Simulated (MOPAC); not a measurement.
# BSiCl3F2 (SMILES FB(F)[Si](Cl)(Cl)Cl): AM1

Aim: the adiabatic ionisation energy of BSiCl3F2 at AM1, from 2 runs. 

The results are computed with MOPAC 23.2.5.

2 further runs of the same task are left out: 2 set aside as unsound or not needed.

### Step 1. Starting point

BSiCl3F2: 7 atoms, total charge 0, spin state singlet. SMILES: `FB(F)[Si](Cl)(Cl)Cl`. All atoms were displaced at random from a relaxed shape. The run starts from this shape.

Bond lengths: F1–B2 1.301 Å, B2–F3 1.309 Å, B2–Si4 2.049 Å, Si4–Cl5 2.047 Å, Si4–Cl6 2.013 Å, Si4–Cl7 2.048 Å. Angles: F1–B2–F3 119.2°, F1–B2–Si4 121.5°, F3–B2–Si4 119.3°, B2–Si4–Cl5 110.5°, B2–Si4–Cl6 109.8°, B2–Si4–Cl7 108.9°, Cl5–Si4–Cl6 109.9°, Cl5–Si4–Cl7 107.9°, Cl6–Si4–Cl7 109.7°.

### Step 2. A structure relaxation at AM1

job.mop

```
AM1 GRADIENTS MULLIK DISP GNORM=0.01 CYCLES=300 AUX(PRECISION=6) T=10M THREADS=1

FB(F)[Si](Cl)(Cl)Cl
F      1.532487    -1.527661     0.652967
B      0.302445    -1.115104     0.555816
F     -0.656903    -1.841173     1.070291
Si    -0.161749     0.665407    -0.345157
Cl     1.537865     1.610756    -0.984043
Cl    -1.156873     1.845654     0.946897
Cl    -1.331728     0.294776    -1.984366
```

Run with:

```
$ mopac job.mop
```

job.out:

```text
MOPAC v23.2.5
AM1 CALCULATION RESULTS

 *  AM1        - The AM1 Hamiltonian to be used
 *  THREADS=1  - MULTI-THREADING NOT USED
 *  CYCLES=    - DO A MAXIMUM OF 300 STEPS
 *  GNORM      - EXIT WHEN GRADIENT NORM DROPS BELOW 0.010
 *  AUX        - OUTPUT AUXILIARY INFORMATION
 *  GRADIENTS  - ALL GRADIENTS TO BE PRINTED
 *  DISP       - PRINT DISPERSION AND HYDROGEN BOND ENERGIES
 *  MULLIK     - THE MULLIKEN ANALYSIS TO BE PERFORMED
AM1 GRADIENTS MULLIK DISP GNORM=0.01 CYCLES=300 AUX(PRECISION=6) T=10M THREADS=1

 FB(F)[Si](Cl)(Cl)Cl
   ATOM   CHEMICAL          X               Y               Z
  NUMBER   SYMBOL      (ANGSTROMS)     (ANGSTROMS)     (ANGSTROMS)

     1       F          1.53248700  *  -1.52766100  *   0.65296700  *
     2       B          0.30244500  *  -1.11510400  *   0.55581600  *
     3       F         -0.65690300  *  -1.84117300  *   1.07029100  *
     4      Si         -0.16174900  *   0.66540700  *  -0.34515700  *
     5      Cl          1.53786500  *   1.61075600  *  -0.98404300  *
     6      Cl         -1.15687300  *   1.84565400  *   0.94689700  *
     7      Cl         -1.33172800  *   0.29477600  *  -1.98436600  *

          CARTESIAN COORDINATES

    NO.       ATOM           X           Y           Z

     1         F          1.5325     -1.5277      0.6530
     2         B          0.3024     -1.1151      0.5558
     3         F         -0.6569     -1.8412      1.0703
     4        Si         -0.1617      0.6654     -0.3452
     5        Cl          1.5379      1.6108     -0.9840
     6        Cl         -1.1569      1.8457      0.9469
     7        Cl         -1.3317      0.2948     -1.9844

           Empirical Formula: F2 B Si Cl3  =     7 atoms

      MOLECULAR POINT GROUP   :   C1

      RHF CALCULATION, NO. OF DOUBLY OCCUPIED LEVELS = 21

          Geometry optimization using EF

          DIAGONAL MATRIX USED AS START HESSIAN

 CYCLE:     1 TIME:   0.008 TIME LEFT: 10.00M  GRAD.:    76.299 HEAT: -291.2423
 CYCLE:     2 TIME:   0.000 TIME LEFT: 10.00M  GRAD.:   124.290 HEAT: -293.1147
 CYCLE:     3 TIME:   0.008 TIME LEFT: 10.00M  GRAD.:    80.552 HEAT: -296.0222
 CYCLE:     4 TIME:   0.008 TIME LEFT: 10.00M  GRAD.:    35.721 HEAT: -296.6671
 CYCLE:     5 TIME:   0.000 TIME LEFT: 10.00M  GRAD.:    12.103 HEAT: -296.9787
 CYCLE:     6 TIME:   0.008 TIME LEFT: 10.00M  GRAD.:     7.484 HEAT: -297.0932
 CYCLE:     7 TIME:   0.000 TIME LEFT: 10.00M  GRAD.:     6.422 HEAT: -297.1641
 CYCLE:     8 TIME:   0.008 TIME LEFT: 10.00M  GRAD.:     5.596 HEAT: -297.2430
 CYCLE:     9 TIME:   0.000 TIME LEFT: 10.00M  GRAD.:     4.937 HEAT: -297.2736
 CYCLE:    10 TIME:   0.000 TIME LEFT: 10.00M  GRAD.:     1.216 HEAT: -297.2857
 CYCLE:    11 TIME:   0.008 TIME LEFT: 10.00M  GRAD.:     0.636 HEAT: -297.2871
 CYCLE:    12 TIME:   0.000 TIME LEFT: 10.00M  GRAD.:     0.520 HEAT: -297.2876
 CYCLE:    13 TIME:   0.008 TIME LEFT: 10.00M  GRAD.:     0.366 HEAT: -297.2881
 CYCLE:    14 TIME:   0.000 TIME LEFT: 10.00M  GRAD.:     0.317 HEAT: -297.2883
 CYCLE:    15 TIME:   0.000 TIME LEFT: 10.00M  GRAD.:     0.278 HEAT: -297.2885
 CYCLE:    16 TIME:   0.008 TIME LEFT: 10.00M  GRAD.:     0.245 HEAT: -297.2886
 CYCLE:    17 TIME:   0.000 TIME LEFT: 10.00M  GRAD.:     0.234 HEAT: -297.2887
 CYCLE:    18 TIME:   0.008 TIME LEFT: 10.00M  GRAD.:     0.291 HEAT: -297.2888
 CYCLE:    19 TIME:   0.000 TIME LEFT: 10.00M  GRAD.:     0.358 HEAT: -297.2889
 CYCLE:    20 TIME:   0.008 TIME LEFT: 10.00M  GRAD.:     0.225 HEAT: -297.2890
 CYCLE:    21 TIME:   0.000 TIME LEFT: 10.00M  GRAD.:     0.189 HEAT: -297.2891
 CYCLE:    22 TIME:   0.000 TIME LEFT: 10.00M  GRAD.:     0.074 HEAT: -297.2891
 CYCLE:    23 TIME:   0.008 TIME LEFT: 10.00M  GRAD.:     0.064 HEAT: -297.2891
 CYCLE:    24 TIME:   0.000 TIME LEFT: 10.00M  GRAD.:     0.137 HEAT: -297.2891
 CYCLE:    25 TIME:   0.008 TIME LEFT: 10.00M  GRAD.:     2.593 HEAT: -297.2811
 CYCLE:    26 TIME:   0.000 TIME LEFT: 10.00M  GRAD.:     0.337 HEAT: -297.2889
 CYCLE:    27 TIME:   0.008 TIME LEFT: 10.00M  GRAD.:     2.492 HEAT: -297.2820
 CYCLE:    28 TIME:   0.000 TIME LEFT: 10.00M  GRAD.:     0.576 HEAT: -297.2888
 CYCLE:    29 TIME:   0.008 TIME LEFT: 10.00M  GRAD.:     0.221 HEAT: -297.2890
 CYCLE:    30 TIME:   0.000 TIME LEFT: 10.00M  GRAD.:     0.425 HEAT: -297.2891
 CYCLE:    31 TIME:   0.000 TIME LEFT: 10.00M  GRAD.:     0.446 HEAT: -297.2888
 CYCLE:    32 TIME:   0.008 TIME LEFT: 10.00M  GRAD.:     0.182 HEAT: -297.2891
 CYCLE:    33 TIME:   0.000 TIME LEFT: 10.00M  GRAD.:     0.045 HEAT: -297.2891
 CYCLE:    34 TIME:   0.008 TIME LEFT: 10.00M  GRAD.:     0.089 HEAT: -297.2891
 CYCLE:    35 TIME:   0.000 TIME LEFT: 10.00M  GRAD.:     0.112 HEAT: -297.2891
 CYCLE:    36 TIME:   0.008 TIME LEFT: 10.00M  GRAD.:     0.521 HEAT: -297.2884
 CYCLE:    37 TIME:   0.000 TIME LEFT: 10.00M  GRAD.:     0.256 HEAT: -297.2890
 CYCLE:    38 TIME:   0.000 TIME LEFT: 10.00M  GRAD.:     0.296 HEAT: -297.2889
 CYCLE:    39 TIME:   0.008 TIME LEFT: 10.00M  GRAD.:     0.431 HEAT: -297.2886
 CYCLE:    40 TIME:   0.000 TIME LEFT: 10.00M  GRAD.:     0.285 HEAT: -297.2889
 CYCLE:    41 TIME:   0.008 TIME LEFT: 10.00M  GRAD.:     0.192 HEAT: -297.2890
 CYCLE:    42 TIME:   0.008 TIME LEFT: 10.00M  GRAD.:     1.895 HEAT: -297.2867
 CYCLE:    43 TIME:   0.000 TIME LEFT: 10.00M  GRAD.:     0.156 HEAT: -297.2892
 CYCLE:    44 TIME:   0.000 TIME LEFT: 10.00M  GRAD.:     0.202 HEAT: -297.2890
 CYCLE:    45 TIME:   0.008 TIME LEFT: 10.00M  GRAD.:     0.171 HEAT: -297.2891
 CYCLE:    46 TIME:   0.000 TIME LEFT: 10.00M  GRAD.:     0.111 HEAT: -297.2891
 CYCLE:    47 TIME:   0.008 TIME LEFT: 10.00M  GRAD.:     0.388 HEAT: -297.2888
 CYCLE:    48 TIME:   0.000 TIME LEFT: 10.00M  GRAD.:     0.390 HEAT: -297.2891
 CYCLE:    49 TIME:   0.000 TIME LEFT: 10.00M  GRAD.:     0.441 HEAT: -297.2891
 CYCLE:    50 TIME:   0.008 TIME LEFT: 10.00M  GRAD.:     5.150 HEAT: -297.2835
 CYCLE:    51 TIME:   0.000 TIME LEFT: 10.00M  GRAD.:     1.028 HEAT: -297.2888
 CYCLE:    52 TIME:   0.008 TIME LEFT: 10.00M  GRAD.:     0.673 HEAT: -297.2890
 CYCLE:    53 TIME:   0.000 TIME LEFT: 10.00M  GRAD.:     0.556 HEAT: -297.2890
 CYCLE:    54 TIME:   0.000 TIME LEFT: 10.00M  GRAD.:     1.063 HEAT: -297.2888
 CYCLE:    55 TIME:   0.008 TIME LEFT: 10.00M  GRAD.:     1.835 HEAT: -297.2873
 CYCLE:    56 TIME:   0.000 TIME LEFT: 10.00M  GRAD.:     0.225 HEAT: -297.2891
 CYCLE:    57 TIME:   0.008 TIME LEFT: 10.00M  GRAD.:     0.283 HEAT: -297.2891
 CYCLE:    58 TIME:   0.000 TIME LEFT: 10.00M  GRAD.:     0.044 HEAT: -297.2891

 HEAT OF FORMATION IS ESSENTIALLY STATIONARY

 -------------------------------------------------------------------------------
 AM1 GRADIENTS MULLIK DISP GNORM=0.01 CYCLES=300 AUX(PRECISION=6) T=10M THREADS=1

 FB(F)[Si](Cl)(Cl)Cl

     GEOMETRY OPTIMISED USING EIGENVECTOR FOLLOWING (EF).
     SCF FIELD WAS ACHIEVED

                              AM1 CALCULATION

          FINAL HEAT OF FORMATION =       -297.28912 KCAL/MOL =   -1243.85769 KJ/MOL

          TOTAL ENERGY            =     -51950.37689 KCAL/MOL = ELECTRONIC ENERGY + CORE-CORE REPULSION
          ENERGY OF ATOMS         =      51653.08776 KCAL/MOL
                              SUM =       -297.28912 KCAL/MOL
          DISPERSION ENERGY       =          0.00000 KCAL/MOL
                              SUM =       -297.28912 KCAL/MOL = FINAL HEAT OF FORMATION

          TOTAL ENERGY            =      -2252.78156 EV
          ELECTRONIC ENERGY       =      -5720.52395 EV
          CORE-CORE REPULSION     =       3467.74239 EV
          COSMO AREA              =        157.73 SQUARE ANGSTROMS
          COSMO VOLUME            =        156.68 CUBIC ANGSTROMS

          GRADIENT NORM           =          0.04429          =       0.01674 PER ATOM
          IONIZATION POTENTIAL    =         11.766866 EV
          HOMO LUMO ENERGIES (EV) =        -11.767 -1.783
          NO. OF FILLED LEVELS    =         21
          MOLECULAR WEIGHT        =        183.2513         POINT GROUP:  Cs

          MOLECULAR DIMENSIONS (Angstroms)

            Atom       Atom       Distance
           Cl     5    F     3     4.48215
            F     1   Cl     6     4.08302
            F     1   Cl     7     3.04503

          SCF CALCULATIONS        =         66

          WALL-CLOCK TIME         =      0.219 SECONDS
          COMPUTATION TIME        =      0.141 SECONDS

       FINAL  POINT  AND  DERIVATIVES

   PARAMETER     ATOM    TYPE            VALUE        GRADIENT
      1          1  F    CARTESIAN X     1.467762     -0.022637  KCAL/ANGSTROM
      2          1  F    CARTESIAN Y    -1.485207     -0.000632  KCAL/ANGSTROM
      3          1  F    CARTESIAN Z     0.661276     -0.020396  KCAL/ANGSTROM
      4          2  B    CARTESIAN X     0.268069      0.005694  KCAL/ANGSTROM
      5          2  B    CARTESIAN Y    -0.990110     -0.018399  KCAL/ANGSTROM
      6          2  B    CARTESIAN Z     0.495912      0.010300  KCAL/ANGSTROM
      7          3  F    CARTESIAN X    -0.623478      0.004689  KCAL/ANGSTROM
      8          3  F    CARTESIAN Y    -1.799938      0.017862  KCAL/ANGSTROM
      9          3  F    CARTESIAN Z     1.008191      0.009633  KCAL/ANGSTROM
     10          4 Si    CARTESIAN X    -0.143437      0.001434  KCAL/ANGSTROM
     11          4 Si    CARTESIAN Y     0.621801     -0.004033  KCAL/ANGSTROM
     12          4 Si    CARTESIAN Z    -0.340771      0.000682  KCAL/ANGSTROM
     13          5 Cl    CARTESIAN X     1.547693      0.006527  KCAL/ANGSTROM
     14          5 Cl    CARTESIAN Y     1.586676     -0.002881  KCAL/ANGSTROM
     15          5 Cl    CARTESIAN Z    -0.968305      0.001465  KCAL/ANGSTROM
     16          6 Cl    CARTESIAN X    -1.140510      0.003860  KCAL/ANGSTROM
     17          6 Cl    CARTESIAN Y     1.827365      0.004357  KCAL/ANGSTROM
     18          6 Cl    CARTESIAN Z     0.980498     -0.001386  KCAL/ANGSTROM
     19          7 Cl    CARTESIAN X    -1.332323      0.000434  KCAL/ANGSTROM
     20          7 Cl    CARTESIAN Y     0.245672      0.003727  KCAL/ANGSTROM
     21          7 Cl    CARTESIAN Z    -1.965153     -0.000298  KCAL/ANGSTROM

   ATOM   CHEMICAL          X               Y               Z
  NUMBER   SYMBOL      (ANGSTROMS)     (ANGSTROMS)     (ANGSTROMS)

     1       F          1.46776212  *  -1.48520682  *   0.66127573  *
     2       B          0.26806870  *  -0.99010954  *   0.49591236  *
     3       F         -0.62347777  *  -1.79993762  *   1.00819050  *
     4      Si         -0.14343665  *   0.62180104  *  -0.34077110  *
     5      Cl          1.54769323  *   1.58667611  *  -0.96830464  *
     6      Cl         -1.14051010  *   1.82736524  *   0.98049767  *
     7      Cl         -1.33232343  *   0.24567210  *  -1.96515320  *

                             CARTESIAN COORDINATES

   1    F        1.467762121    -1.485206818     0.661275732
   2    B        0.268068695    -0.990109537     0.495912356
   3    F       -0.623477775    -1.799937618     1.008190505
   4   Si       -0.143436651     0.621801038    -0.340771101
   5   Cl        1.547693227     1.586676108    -0.968304640
   6   Cl       -1.140510102     1.827365237     0.980497667
   7   Cl       -1.332323431     0.245672097    -1.965153203

           Empirical Formula: F2 B Si Cl3  =     7 atoms

      MOLECULAR POINT GROUP   :   Cs

                  EIGENVALUES
 -51.97453 -50.01568 -38.02208 -37.98985 -37.77296 -23.09604 -19.27988 -18.16994
 -17.93761 -17.82401 -16.22165 -16.17687 -14.97900 -14.74945 -14.57988 -13.36303
 -13.34191 -13.07979 -13.00756 -12.99499 -11.76687  -1.78272  -1.61856  -1.48510
  -1.16967   0.86509   5.07517   5.38569

              NET ATOMIC CHARGES AND DIPOLE CONTRIBUTIONS

  ATOM NO.   TYPE          CHARGE      No. of ELECS.   s-Pop       p-Pop
    1          F          -0.138407        7.1384     1.87718     5.26123
    2          B          -0.034373        3.0344     1.23926     1.79511
    3          F          -0.139615        7.1396     1.87736     5.26226
    4         Si           1.121121        2.8789     0.82321     2.05567
    5         Cl          -0.269197        7.2692     1.98018     5.28902
    6         Cl          -0.269741        7.2697     1.98035     5.28940
    7         Cl          -0.269788        7.2698     1.98035     5.28944
 DIPOLE           X         Y         Z       TOTAL
 POINT-CHG.    -0.171     0.969    -0.504     1.106
 HYBRID         0.195    -0.841     0.438     0.968
 SUM            0.024     0.127    -0.067     0.146

          ATOMIC ORBITAL ELECTRON POPULATIONS

     Atom    s        px        py        pz
    1  F   1.87718   1.56697   1.85827   1.83599
    2  B   1.23926   0.59022   0.72673   0.47817
    3  F   1.87736   1.73725   1.75060   1.77441
    4 Si   0.82321   0.66783   0.70624   0.68160
    5 Cl   1.98018   1.57564   1.82256   1.89082
    6 Cl   1.98035   1.81307   1.75542   1.72091
    7 Cl   1.98035   1.75842   1.93343   1.59759

           MULLIKEN POPULATION ANALYSIS

        MULLIKEN POPULATIONS AND CHARGES

      NO.  ATOM   POPULATION      CHARGE
        1    F     7.194731     -0.194731
        2    B     3.041082     -0.041082
        3    F     7.195728     -0.195728
        4   Si     2.593391      1.406609
        5   Cl     7.324610     -0.324610
        6   Cl     7.325201     -0.325201
        7   Cl     7.325257     -0.325257

 *                    *
 * JOB ENDED NORMALLY *
 *                    *

 TOTAL JOB TIME:             0.23 SECONDS

 == MOPAC DONE ==
```

Run time: 0.24 s. Hardware: 1 thread of Arm Neoverse N1, shared host.

Step by step:

```csv
step,energy from the first frame kept (eV),largest force (eV/Å)
0,0.0000,2.6773
3,-0.2352,1.1261
6,-0.2568,0.1534
9,-0.2621,0.0309
12,-0.2622,0.0100
15,-0.2622,0.0057
18,-0.2622,0.0101
21,-0.2622,0.0022
24,-0.2619,0.0814
27,-0.2622,0.0183
30,-0.2622,0.0129
33,-0.2622,0.0022
36,-0.2622,0.0077
39,-0.2622,0.0079
42,-0.2622,0.0048
45,-0.2622,0.0033
48,-0.2622,0.0118
51,-0.2622,0.0184
54,-0.2621,0.0522
57,-0.2622,0.0013
```

After the run. Bond lengths: F1–B2 1.308 Å, B2–F3 1.309 Å, B2–Si4 1.862 Å, Si4–Cl5 2.046 Å, Si4–Cl6 2.048 Å, Si4–Cl7 2.048 Å. Angles: F1–B2–F3 109.9°, F1–B2–Si4 125.9°, F3–B2–Si4 124.1°, B2–Si4–Cl5 111.3°, B2–Si4–Cl6 109.1°, B2–Si4–Cl7 109.0°, Cl5–Si4–Cl6 108.8°, Cl5–Si4–Cl7 108.9°, Cl6–Si4–Cl7 109.7°.

(Part 1 of 2 ends here.)
